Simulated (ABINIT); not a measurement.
Set up this calculation in ABINIT 10.8.3 (patched build), as the native input.

| Property | Result |
| --- | --- |
| Task | equation of state |
| Functional | PBEsol |
| Potentials or basis | PseudoDojo NC SR PBEsol v0.4.1 standard |
| Cutoff | 1170 eV |
| k mesh | 9 × 9 × 5 |
| Occupations | fermi-dirac, width 0.05 eV |
| Spin | no spin polarisation |

Crystal: TiSe.

```
Se Ti
1.0
     3.55900    0.00000    0.00000
    -1.77950    3.08218    0.00000
     0.00000    0.00000    6.22000
Se Ti
2 2
Direct
  0.66667 0.33333 0.75000
  0.33333 0.66667 0.25000
  0.00000 0.00000 0.50000
  0.00000 0.00000 0.00000
```

The input as run:

run.abi

```
# Datasets: one volume each
ndtset 7
getwfk -1
scalecart1 3*0.9795861087
scalecart2 3*0.9864848297
scalecart3 3*0.9932883884
scalecart4 3*1.0000000000
scalecart5 3*1.0066227096
scalecart6 3*1.0131594038
scalecart7 3*1.0196128224

# Pseudopotentials
pp_dirpath "./"
pseudos "Se.upf, Ti.upf"

# Structure
acell 6.7255352775 6.7255352776 11.7540964952
rprim
     1.0000000000     0.0000000000     0.0000000000
    -0.5000000000     0.8660254038     0.0000000000
     0.0000000000     0.0000000000     1.0000000000
ntypat 2
znucl 34 22
natom 4
typat 1 1 2 2
xred
     0.6666666667     0.3333333333     0.7500000000
     0.3333333333     0.6666666667     0.2500000000
     0.0000000000     0.0000000000     0.5000000000
     0.0000000000     0.0000000000     0.0000000000

# Plane-wave basis
ecut 43.0

# k points
kptopt 1
ngkpt 9 9 5
nshiftk 1
shiftk 0.0 0.0 0.0

# Exchange and correlation
ixc -116133

# Bands and occupations
nband 34
occopt 3
tsmear 0.00183747

# SCF cycle
nstep 100
tolvrs 1.0e-10

# Output
iomode 3
prtwf 1
prtden 0
prteig 0
prtebands 0
enunit 2
```

Potentials or basis: PseudoDojo NC SR PBEsol v0.4.1 standard.

Launch:

```bash
$ abinit run.abi > log 2>&1
```

It gave:

```yaml
Equilibrium_volume: 16.96 Å³/atom
Bulk_modulus_at_fixed_shape_and_positions: 124 GPa
Pressure_derivative_of_the_bulk_modulus: 4.5
```

Caveat: pressures at fixed basis lie under the slope of the energies; the cell was scaled at fixed shape and fractional positions, which overstates the stiffness of a crystal with free parameters, most of all of layers and chains.

Run time: 45 min on 1 thread of Arm Neoverse V2 (shared host), peak memory 0.25 GiB.
